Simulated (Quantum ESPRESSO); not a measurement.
Mo:

```
Mo
1.0
    -1.62000    1.62000    1.62000
     1.62000   -1.62000    1.62000
     1.62000    1.62000   -1.62000
Mo
1
Cartesian
  0.0000 0.0000 0.0000
```

The cell was built by a generator and needn't be a form met in nature.

Base run:

| Quantity | Value |
| --- | --- |
| Program | Quantum ESPRESSO 7.5 |
| Functional | PBEsol |
| Potentials or basis | GBRV 1.5 PBEsol |
| Cutoff | 612 eV |
| Density cutoff | 4898 eV |
| k mesh | 18 × 18 × 18 |
| Occupations | methfessel-paxton, width 0.1 eV |
| Spin | no spin polarisation |

Its results: band gap on the k mesh none (metal or under the smearing width); pressure -24.1 GPa.

Task: The run is repeated on the same cell with these changes: functional from PBEsol to LDA; potentials or basis from GBRV 1.5 PBEsol to GBRV 1.5 LDA. What comes out?

Result: Band gap on the k mesh none (metal or under the smearing width); pressure -28.0 GPa.

Caveats: so large a pressure means that the cell lies far from this level's equilibrium, or that cutoff or potentials fall short (some runs); the pressure on the cell as given is tens of GPa (some runs).

Wall times: PBEsol single point, 10 s; LDA single point, 12 s. They ran on one thread of Intel Xeon 6975P-C (Granite Rapids). Launch command: `OMP_NUM_THREADS=1 pw.x -in pw.in > pw.out`. The times give a sense of scale, and aren't a controlled comparison. The hosts were shared with other jobs.
